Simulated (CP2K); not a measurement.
# BPH3ClO (SMILES OB(P)Cl) at PM3

Aim: the vertical ionisation energy of BPH3ClO at PM3, from 2 runs. Input form: an ASE script.

Program for the calculation: CP2K 2026.2.

4 further runs of the same task are left out: 4 set aside as unsound or not needed.

### Step 1. The structure to begin with

BPH3ClO: 7 atoms, total charge 0, spin state singlet. As SMILES, `OB(P)Cl`. The coordinates come from a GFN2-xTB relaxation. This is one conformer, not always the lowest.

Bond lengths: O1–B2 1.326 Å, B2–P3 1.914 Å, B2–Cl4 1.747 Å, O1–H5 0.961 Å, P3–H6 1.380 Å, P3–H7 1.382 Å. Angles: O1–B2–P3 118.1°, O1–B2–Cl4 121.1°, P3–B2–Cl4 120.5°, B2–O1–H5 120.1°, B2–P3–H6 96.0°, B2–P3–H7 97.0°, H6–P3–H7 94.6°.

### Step 2. Energy and gradient at PM3

The input, run.py:

```python
import numpy as np
from ase import Atoms
from ase.calculators.cp2k import CP2K

atoms = Atoms(['O', 'B', 'P', 'Cl', 'H', 'H', 'H'],
              positions=[(-0.619880, 1.317320, -0.310430),
                         (-0.359560, 0.017780, -0.349390),
                         (0.308460, -0.817040, 1.237900),
                         (-0.747980, -0.939200, -1.758170),
                         (-1.031020, 1.749030, -1.063570),
                         (1.137750, 0.221840, 1.610210),
                         (1.312230, -1.549730, 0.633440)])
atoms.set_cell([18.3, 19.3, 19.4])
atoms.center()
template = """
&FORCE_EVAL
  METHOD QS
  &DFT
    &QS
      METHOD PM3
      EPS_DEFAULT 1.0E-10
      &SE
        &COULOMB
          CUTOFF [angstrom] 50
          RC_RANGE [angstrom] 0
        &END COULOMB
        &EXCHANGE
          CUTOFF [angstrom] 50
          RC_RANGE [angstrom] 0
        &END EXCHANGE
      &END SE
    &END QS
    &POISSON
      PERIODIC NONE
      POISSON_SOLVER ANALYTIC
    &END POISSON
    &SCF
      SCF_GUESS ATOMIC
      EPS_SCF 1.0E-06
      MAX_SCF 150
      ADDED_MOS 8
      &DIAGONALIZATION
        ALGORITHM STANDARD
      &END DIAGONALIZATION
      &MIXING
        METHOD DIRECT_P_MIXING
        ALPHA 0.4
      &END MIXING
    &END SCF
    &PRINT
      &MOMENTS
        PERIODIC F
        REFERENCE COM
        MAX_MOMENT 1
      &END MOMENTS
      &MO ON
        ENERGIES T
        OCCUPATION_NUMBERS T
        NDIGITS 6
        &EACH
          QS_SCF 0
        &END EACH
        ADD_LAST NUMERIC
      &END MO
      &HIRSHFELD OFF
      &END HIRSHFELD
    &END PRINT
  &END DFT
  &SUBSYS
  &END SUBSYS
&END FORCE_EVAL
"""
calc = CP2K(command="cp2k.psmp -s", label="gas", inp=template, basis_set=None, basis_set_file=None, potential_file=None, pseudo_potential=None, xc=None, cutoff=None, max_scf=None, charge=None, uks=False,
            force_eval_method=None, print_level="LOW", poisson_solver=None, stress_tensor=False)
atoms.calc = calc
print("E / eV:", round(atoms.get_potential_energy(), 6))
forces = atoms.get_forces()
print(np.array2string(forces, precision=5, suppress_small=True))
print("largest force / (eV/A): %.4f" % np.linalg.norm(forces, axis=1).max())
```

Launch:

```sh
$ OMP_NUM_THREADS=1 python run.py
```

The program printed:

```text
E / eV: -838.477292
[[ 0.0734   0.85246  0.36058]
 [-0.44746 -0.79652 -0.80039]
 [ 0.54998  0.65594 -0.81805]
 [ 0.21452  0.52705  0.7083 ]
 [ 0.25711 -1.02118  0.21587]
 [-0.28275 -0.32679  0.11493]
 [-0.36481  0.10904  0.21875]]
largest force / (eV/A): 1.2146
```

gas.out:

```text
CP2K| version string:                                       CP2K version 2026.2
 CP2K| Input file name                                                   gas.inp

 GLOBAL| Basis set file name                                           BASIS_SET
 GLOBAL| Potential file name                                           POTENTIAL
 GLOBAL| Coordinate file name                                      __STD_INPUT__
 GLOBAL| Method name                                                        CP2K
 GLOBAL| Project name                                                        gas
 GLOBAL| Run type                                                   ENERGY_FORCE
 GLOBAL| FFT library                                                       FFTW3
 GLOBAL| Diagonalization library                                       ScaLAPACK
 GLOBAL| Global print level                                                  LOW
 GLOBAL| Total number of message passing processes                             1
 GLOBAL| Number of threads for this process                                    1
 GLOBAL| CPU model name                                                  UNKNOWN

 GENERATE|  Preliminary Number of Bonds generated:                             0
 GENERATE|  Achieved consistency in connectivity generation.

 *** WARNING in qs_kind_types.F:2264 :: Information provided in the input ***
[... 5 lines left out ...]
 *** WARNING in qs_kind_types.F:2264 :: Information provided in the input ***
[... 5 lines left out ...]
 *** WARNING in qs_kind_types.F:2264 :: Information provided in the input ***
[... 17 lines left out ...]
 *** warning.                                                              ***
[... 65 lines left out ...]
  *** SCF run converged in    20 steps ***
[... 9 lines left out ...]
  Heat of formation [kcal/mol]:                              -112.34446685983107
[... 14 lines left out ...]
 SE_DIPOLE| Moment [a.u.]          -0.33919467      -0.72142594       0.07255880
[... 1 line left out ...]
 SE_DIPOLE| Derivative [a.u.]       0.00000000       0.00000000       0.00000000
[... 27 lines left out ...]
 -------------------------------------------------------------------------------
```

Wall time 0.97 s (1 thread of Arm Neoverse V1, shared host).

### Step 3. The doublet cation

The input, cp2k_ase.py:

```python
import numpy as np
from ase import Atoms
from ase.calculators.cp2k import CP2K

atoms = Atoms(['O', 'B', 'P', 'Cl', 'H', 'H', 'H'],
              positions=[(-0.619880, 1.317320, -0.310430),
                         (-0.359560, 0.017780, -0.349390),
                         (0.308460, -0.817040, 1.237900),
                         (-0.747980, -0.939200, -1.758170),
                         (-1.031020, 1.749030, -1.063570),
                         (1.137750, 0.221840, 1.610210),
                         (1.312230, -1.549730, 0.633440)])
atoms.set_cell([18.3, 19.3, 19.4])
atoms.center()
cp2k_input = """
&FORCE_EVAL
   METHOD QS
   &DFT
      CHARGE 1
      MULTIPLICITY 2
      UKS T
      &QS
         METHOD PM3
         EPS_DEFAULT 1.0E-10
         &SE
            &COULOMB
               CUTOFF [angstrom] 50
               RC_RANGE [angstrom] 0
            &END COULOMB
            &EXCHANGE
               CUTOFF [angstrom] 50
               RC_RANGE [angstrom] 0
            &END EXCHANGE
         &END SE
      &END QS
      &POISSON
         PERIODIC NONE
         POISSON_SOLVER ANALYTIC
      &END POISSON
      # self-consistent field
      &SCF
         SCF_GUESS ATOMIC
         EPS_SCF 1.0E-06
         MAX_SCF 50
         &OT
            MINIMIZER DIIS
            PRECONDITIONER FULL_SINGLE_INVERSE
         &END OT
         &OUTER_SCF
            EPS_SCF 1.0E-06
            MAX_SCF 8
         &END OUTER_SCF
      &END SCF
      # extra output
      &PRINT
         &MOMENTS
            PERIODIC F
            REFERENCE COM
            MAX_MOMENT 1
         &END MOMENTS
         &MO_CUBES
            NLUMO 1
            NHOMO -1
            WRITE_CUBE F
         &END MO_CUBES
         &HIRSHFELD OFF
         &END HIRSHFELD
      &END PRINT
   &END DFT
   # atoms, cell and kinds
   &SUBSYS
   &END SUBSYS
&END FORCE_EVAL
"""
calc = CP2K(command="cp2k.psmp -s", label="mol", inp=cp2k_input, basis_set=None, basis_set_file=None, potential_file=None, pseudo_potential=None, xc=None, cutoff=None, max_scf=None, charge=None, uks=False,
            force_eval_method=None, print_level="LOW", poisson_solver=None, stress_tensor=False)
atoms.calc = calc
e = atoms.get_potential_energy()
f = atoms.get_forces()
print(f"energy = {e:.6f} eV")
print("forces (eV/angstrom):")
for s, v in zip(atoms.get_chemical_symbols(), f):
    print(f"{s:2s} {v[0]:10.5f} {v[1]:10.5f} {v[2]:10.5f}")
```

Launch:

```sh
$ OMP_NUM_THREADS=1 python cp2k_ase.py
```

The program printed:

```text
energy = -829.444228 eV
forces (eV/angstrom):
O     0.12761   -0.10805    0.33925
B    -1.51070   -0.71642   -0.91540
P     2.74330    1.87234   -2.55651
Cl    0.45535    0.74360    1.20158
H     0.35062   -0.63690    0.21056
H    -1.00352   -1.01494    0.65259
H    -1.16267   -0.13963    1.06793
```

mol.out:

```text
CP2K| version string:                                       CP2K version 2026.2
 CP2K| Input file name                                                   mol.inp

 GLOBAL| Basis set file name                                           BASIS_SET
 GLOBAL| Potential file name                                           POTENTIAL
 GLOBAL| Coordinate file name                                      __STD_INPUT__
 GLOBAL| Method name                                                        CP2K
 GLOBAL| Project name                                                        mol
 GLOBAL| Run type                                                   ENERGY_FORCE
 GLOBAL| FFT library                                                       FFTW3
 GLOBAL| Diagonalization library                                       ScaLAPACK
 GLOBAL| Global print level                                                  LOW
 GLOBAL| Total number of message passing processes                             1
 GLOBAL| Number of threads for this process                                    1
 GLOBAL| CPU model name                                                  UNKNOWN

 GENERATE|  Preliminary Number of Bonds generated:                             0
 GENERATE|  Achieved consistency in connectivity generation.

[... 3 lines left out ...]
 *** WARNING in qs_kind_types.F:2264 :: Information provided in the input ***
[... 5 lines left out ...]
 *** WARNING in qs_kind_types.F:2264 :: Information provided in the input ***
[... 80 lines left out ...]
  Step     Update method      Time    Convergence         Total energy    Change
[... 17 lines left out ...]
  Heat of formation [kcal/mol]:                                97.67448753958371
[... 15 lines left out ...]
  Step     Update method      Time    Convergence         Total energy    Change
[... 14 lines left out ...]
  Total energy [eV]:                                         -829.44422813575716
[... 4 lines left out ...]
  outer SCF iter =    2 RMS gradient =   0.89E-06 energy =        -30.4815158431
[... 2 lines left out ...]
 SE_DIPOLE| Dipole type                                             non-periodic
[... 1 line left out ...]
 SE_DIPOLE| Moment [Debye]         -1.80359037       0.20249240      -5.86564456
[... 2 lines left out ...]
 *** WARNING in qs_scf_post_se.F:140 :: Printing of MO cube files not ***
[... 28 lines left out ...]
 -------------------------------------------------------------------------------
```

Wall time 2.2 s (1 thread of Arm Neoverse V1, shared host).

### Step 4. Results

At PM3:

| quantity | value |
| --- | --- |
| singlet BPH3ClO: total energy | -30.81347 Eh |
| singlet BPH3ClO: dipole moment | 2.03 D |
| singlet BPH3ClO: HOMO energy | -9.24 eV |
| singlet BPH3ClO: LUMO energy | -0.69 eV |
| singlet BPH3ClO: HOMO–LUMO gap | 8.55 eV |
| singlet BPH3ClO: heat of formation | -112.3 kcal/mol |
| doublet cation: total energy | -30.48152 Eh |
| doublet cation: heat of formation | 96.0 kcal/mol |
| vertical ionisation energy (to the doublet cation) | 9.033 eV |

**Reading.** The vertical ionisation energy comes to 9.03 eV (872 kJ/mol).
